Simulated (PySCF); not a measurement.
# CH₈ClNSi₄: a tour of settings, part 2 of 2

PySCF 2.14.0. Atoms count from 0.

## 4. NMR shieldings: PBE0/MINI

The job: settings as JSON, then the geometry in Å.

```
{"job": {"kind": "nmr", "xc": "PBE0", "basis": "MINI", "pop": true}, "charge": 0, "multiplicity": 1}
N     -1.813629    -1.057630    -2.797537
C     -1.930951    -0.780195    -1.691493
Si    -2.056900    -0.315569     0.111855
Si     0.151569     0.217527     0.718910
Si     1.557293    -1.664019     0.652984
Si     0.920829     2.148688    -0.376329
Cl     0.002212     0.740223     2.748522
H     -3.056994     0.759996     0.121534
H     -2.682007    -1.493959     0.726570
H      2.900748    -1.392031     1.171018
H      1.031804    -2.798625     1.417985
H      1.688950    -2.090662    -0.740116
H      1.026339     1.855836    -1.805693
H      2.238242     2.585222     0.093663
H      0.018081     3.293188    -0.222753
```

Level: GIAO PBE0/MINI NMR shielding, non-relativistic, gas phase.

Standard output:

```text
coarse grid: 15232 points
cycle   1  E = -1705.5257895788  dE = -3.519e-01  |g| = 4.030e-01  |ddm| = 5.694e+00
cycle   2  E = -1705.4061537366  dE =  1.196e-01  |g| = 7.789e-01  |ddm| = 2.015e+00
cycle   3  E = -1705.5925308880  dE = -1.864e-01  |g| = 1.014e-01  |ddm| = 1.110e+00
cycle   4  E = -1705.5964265865  dE = -3.896e-03  |g| = 2.129e-02  |ddm| = 2.557e-01
cycle   5  E = -1705.5966041585  dE = -1.776e-04  |g| = 3.561e-03  |ddm| = 5.497e-02
cycle   6  E = -1705.5966108995  dE = -6.741e-06  |g| = 4.909e-04  |ddm| = 1.080e-02
final grid: 124632 points
cycle   7  E = -1705.6865228880  dE = -6.003e-06  |g| = 3.014e-03  |ddm| = 1.997e-02
cycle   8  E = -1705.6865186364  dE =  4.252e-06  |g| = 5.080e-03  |ddm| = 1.527e-02
cycle   9  E = -1705.6865265414  dE = -7.905e-06  |g| = 1.111e-03  |ddm| = 7.637e-03
cycle  10  E = -1705.6865269747  dE = -4.333e-07  |g| = 1.088e-04  |ddm| = 2.143e-03
cycle  11  E = -1705.6865269794  dE = -4.646e-09  |g| = 1.922e-05  |ddm| = 2.643e-04
cycle  12  E = -1705.6865269795  dE = -1.082e-10  |g| = 3.229e-06  |ddm| = 4.933e-05
converged SCF energy = -1705.6865269795

GIAO shielding tensors (ppm)
atom      isotropic    diamagn.    paramagn.     s11        s22        s33       span
  0 N      -60.408     319.855    -380.263   -243.949   -239.859    302.583    546.532
  1 C      148.175     261.436    -113.261     72.287     82.756    289.481    217.194
  2 Si     740.104     874.712    -134.608    698.607    748.062    773.642     75.035
  3 Si     696.324     874.292    -177.968    645.641    646.001    797.331    151.690
  4 Si     757.294     876.880    -119.587    738.578    764.304    768.999     30.421
  5 Si     757.327     876.877    -119.550    738.661    764.278    769.042     30.381
  6 Cl    1203.986    1143.344      60.643    848.086   1364.047   1399.826    551.740
  7 H       27.404      27.850      -0.446     22.691     25.299     34.222     11.531
  8 H       27.403      27.853      -0.450     22.689     25.299     34.221     11.532
  9 H       28.310      28.653      -0.343     23.276     26.009     35.644     12.368
 10 H       28.224      28.385      -0.161     23.472     25.835     35.365     11.893
 11 H       28.386      27.435       0.951     23.137     26.489     35.532     12.396
 12 H       28.386      27.436       0.951     23.135     26.490     35.534     12.399
 13 H       28.312      28.651      -0.339     23.278     26.011     35.646     12.368
 14 H       28.225      28.385      -0.160     23.473     25.833     35.369     11.896
```

Wall time 5.9 s (1 thread of Arm Neoverse V2, shared host); peak memory 0.52 GiB.

Key values: δ C1 78.6, N0 361.9, Si3 -80.6, Si2 -124.3, H7 3.32, H9 2.41 ppm (means over like atoms).

## 5. Shielding tensors: TPSS/def2-SVP

The job, as its differences from that of step 4:

```diff
@@ -1,2 +1,2 @@
-{"job": {"kind": "nmr", "xc": "PBE0", "basis": "MINI", "pop": true}, "charge": 0, "multiplicity": 1}
+{"job": {"kind": "nmr", "xc": "TPSS", "basis": "def2-SVP", "pop": false, "scf": {"diis": false, "max_cycle": 54}}, "charge": 0, "multiplicity": 1}
 N     -1.813629    -1.057630    -2.797537
```

With the program's defaults for keys left out, this is: GIAO TPSS/def2-SVP NMR shielding, non-relativistic, gas phase.

Standard output:

```text
final grid: 124632 points
cycle   1  E = -1715.3710569289  dE =  1.468e-01  |g| = 4.685e-01  |ddm| = 3.898e+00
cycle   2  E = -1715.0971701801  dE =  2.739e-01  |g| = 1.101e+00  |ddm| = 1.503e+00
cycle   3  E = -1713.8051080179  dE =  1.292e+00  |g| = 2.452e+00  |ddm| = 2.984e+00
cycle   4  E = -1706.6019929963  dE =  7.203e+00  |g| = 4.419e+00  |ddm| = 7.053e+00
cycle   5  E = -1668.6930464793  dE =  3.791e+01  |g| = 9.499e+00  |ddm| = 2.083e+01
cycle   6  E = -1648.5936828058  dE =  2.010e+01  |g| = 9.868e+00  |ddm| = 2.940e+01
cycle   7  E = -1388.8851790839  dE =  2.597e+02  |g| = 1.598e+01  |ddm| = 1.138e+02
cycle   8  E = -1530.4217137629  dE = -1.415e+02  |g| = 6.943e+00  |ddm| = 1.290e+02
cycle   9  E = -1204.8630519934  dE =  3.256e+02  |g| = 1.192e+01  |ddm| = 3.412e+02
cycle  10  E = -1485.5334307049  dE = -2.807e+02  |g| = 7.574e+00  |ddm| = 3.391e+02
[... 34 cycles left out ...]
cycle  45  E = -748.7333869408  dE =  6.284e+02  |g| = 1.048e+01  |ddm| = 1.929e+02
cycle  46  E = -1377.1141654134  dE = -6.284e+02  |g| = 7.489e+00  |ddm| = 1.929e+02
cycle  47  E = -748.7333869408  dE =  6.284e+02  |g| = 1.048e+01  |ddm| = 1.929e+02
cycle  48  E = -1377.1141654134  dE = -6.284e+02  |g| = 7.489e+00  |ddm| = 1.929e+02
cycle  49  E = -748.7333869408  dE =  6.284e+02  |g| = 1.048e+01  |ddm| = 1.929e+02
cycle  50  E = -1377.1141654134  dE = -6.284e+02  |g| = 7.489e+00  |ddm| = 1.929e+02
cycle  51  E = -748.7333869408  dE =  6.284e+02  |g| = 1.048e+01  |ddm| = 1.929e+02
cycle  52  E = -1377.1141654134  dE = -6.284e+02  |g| = 7.489e+00  |ddm| = 1.929e+02
cycle  53  E = -748.7333869408  dE =  6.284e+02  |g| = 1.048e+01  |ddm| = 1.929e+02
cycle  54  E = -1377.1141654135  dE = -6.284e+02  |g| = 7.489e+00  |ddm| = 1.929e+02
SCF not converged, last energy = -1377.1141654135
```

Run time: 87 s. Hardware: 1 thread of Arm Neoverse V2, shared host; peak memory 0.61 GiB.

**What went wrong.** The SCF swings between two densities 628.38 Eh apart: plain iteration without DIIS overshoots. The remedy is to turn DIIS on. Numbers printed on the way are no properties of the molecule.

## 6. Shielding tensors: PBE0/pcSseg-1

The job, as its differences from that of step 5:

```diff
@@ -1,2 +1,2 @@
-{"job": {"kind": "nmr", "xc": "TPSS", "basis": "def2-SVP", "pop": false, "scf": {"diis": false, "max_cycle": 54}}, "charge": 0, "multiplicity": 1}
+{"job": {"kind": "nmr", "xc": "PBE0", "basis": "pcSseg-1", "pop": false, "grid": 4}, "charge": 0, "multiplicity": 1}
 N     -1.813629    -1.057630    -2.797537
```

With the program's defaults for keys left out, this is: GIAO PBE0/pcSseg-1 NMR shielding, non-relativistic, gas phase.

Standard output:

```text
coarse grid: 15232 points
cycle   1  E = -1714.9538852643  dE =  2.339e-01  |g| = 4.450e-01  |ddm| = 3.570e+00
cycle   2  E = -1714.8217800831  dE =  1.321e-01  |g| = 8.702e-01  |ddm| = 1.177e+00
cycle   3  E = -1715.0054332184  dE = -1.837e-01  |g| = 1.455e-01  |ddm| = 7.217e-01
cycle   4  E = -1715.0099415797  dE = -4.508e-03  |g| = 4.228e-02  |ddm| = 1.568e-01
cycle   5  E = -1715.0103567421  dE = -4.152e-04  |g| = 8.412e-03  |ddm| = 4.742e-02
cycle   6  E = -1715.0103758629  dE = -1.912e-05  |g| = 1.658e-03  |ddm| = 1.294e-02
cycle   7  E = -1715.0103765970  dE = -7.341e-07  |g| = 3.204e-04  |ddm| = 2.172e-03
final grid: 326512 points
cycle   8  E = -1715.0462533484  dE = -1.944e-05  |g| = 3.790e-03  |ddm| = 1.699e-02
cycle   9  E = -1715.0462528477  dE =  5.006e-07  |g| = 3.465e-03  |ddm| = 5.822e-03
cycle  10  E = -1715.0462546078  dE = -1.760e-06  |g| = 2.027e-03  |ddm| = 3.488e-03
cycle  11  E = -1715.0462554809  dE = -8.732e-07  |g| = 2.476e-04  |ddm| = 1.186e-03
cycle  12  E = -1715.0462554967  dE = -1.573e-08  |g| = 3.078e-05  |ddm| = 2.551e-04
cycle  13  E = -1715.0462554969  dE = -2.065e-10  |g| = 1.219e-05  |ddm| = 5.929e-05
converged SCF energy = -1715.0462554969

GIAO shielding tensors (ppm)
atom      isotropic    diamagn.    paramagn.     s11        s22        s33       span
  0 N     -104.845     337.661    -442.506   -303.671   -303.310    292.446    596.117
  1 C       65.191     264.150    -198.959    -47.996    -45.610    289.179    337.175
  2 Si     450.937     879.471    -428.535    422.002    456.997    473.810     51.808
  3 Si     362.514     880.074    -517.560    294.727    329.763    463.053    168.326
  4 Si     451.813     880.368    -428.555    428.762    449.217    477.459     48.697
  5 Si     451.832     880.370    -428.538    428.791    449.175    477.530     48.739
  6 Cl    1056.535    1148.940     -92.405    995.785   1081.998   1091.821     96.036
  7 H       27.171      27.821      -0.650     23.936     25.279     32.297      8.361
  8 H       27.171      27.816      -0.645     23.934     25.281     32.297      8.363
  9 H       27.763      29.109      -1.346     24.211     25.778     33.301      9.090
 10 H       27.717      29.086      -1.369     24.272     25.713     33.165      8.893
 11 H       27.895      29.923      -2.027     24.313     26.017     33.356      9.044
 12 H       27.895      29.926      -2.031     24.310     26.019     33.358      9.048
 13 H       27.764      29.111      -1.347     24.210     25.781     33.303      9.092
 14 H       27.718      29.088      -1.370     24.275     25.710     33.169      8.894
```

Run time: 36 s. Hardware: 1 thread of Arm Neoverse V2, shared host; peak memory 0.94 GiB.

Key values: δ C1 121.7, N0 372.6, Si3 -13.4, Si2 -101.8, H7 4.55, H9 3.92 ppm (means over like atoms).

## 7. Side by side: NMR shifts

Shifts (ppm), means over like atoms, with basis size and wall time:

```
                             run     C1    H7    H9     N0    Si3     Si2     Si4  functions   time
PBE0/pcSseg-1 in dichloromethane  128.4  4.66  3.92  353.9   -9.6  -101.0  -101.7        194   26 s
                       PBE0/MINI   78.6  3.32  2.41  361.9  -80.6  -124.3  -141.5         63  5.9 s
                   PBE0/pcSseg-1  121.7  4.55  3.92  372.6  -13.4  -101.8  -102.7        194   36 s
```

## 8. Summary of results

What follows sums up all 2 parts.

| quantity | value |
| --- | --- |
| ¹³C shifts against TMS (PBE0/pcSseg-1, dichloromethane) | 128.4 ppm |
| ¹H shifts against TMS (PBE0/pcSseg-1, dichloromethane, means over atoms taken as alike) | 4.66, 3.92 ppm |
| ¹⁵N shifts against NH3 (PBE0/pcSseg-1, dichloromethane) | 353.9 ppm |
| ²⁹Si shifts against TMS (PBE0/pcSseg-1, dichloromethane, means over atoms taken as alike) | -9.6, -101.0, -101.7 ppm |
| shieldings of Cl (PBE0/pcSseg-1, dichloromethane) | Cl6 1060.3 ppm |
| lowest singlet (WP04/cc-pVDZ) | 5.56 eV (223 nm), f = 0.006 |
| lowest triplet | 5.12 eV |
| surface potential, least and greatest | -1.63 V and 1.85 V |
| range of the shift of Si3 | -80.6 to -9.6 ppm |
| property runs in this session | 5, of which 1 failed and 1 gave unsound results |

In words: Single values in the summary come from the first run of each kind that ended normally (PBE0/pcSseg-1; WP04/cc-pVDZ), which need not be the best level. The lowest singlet, at 5.56 eV, is HOMO→LUMO 0.98 and is weak. The lowest triplet lies 0.45 eV below the lowest singlet. By nearest atom (WP04/cc-pVDZ), the HOMO sits on Cl6 33 %; Si3 22 % and the LUMO on Si3 36 %; Cl6 13 %. Among the atoms with a shift in every run: In ppm, Si3 moves most: its shift spreads over 71.0 ppm, from -80.6 (PBE0/MINI) to -9.6 (PBE0/pcSseg-1 in dichloromethane). A minimal basis is unusable for shieldings, so that end is no result.
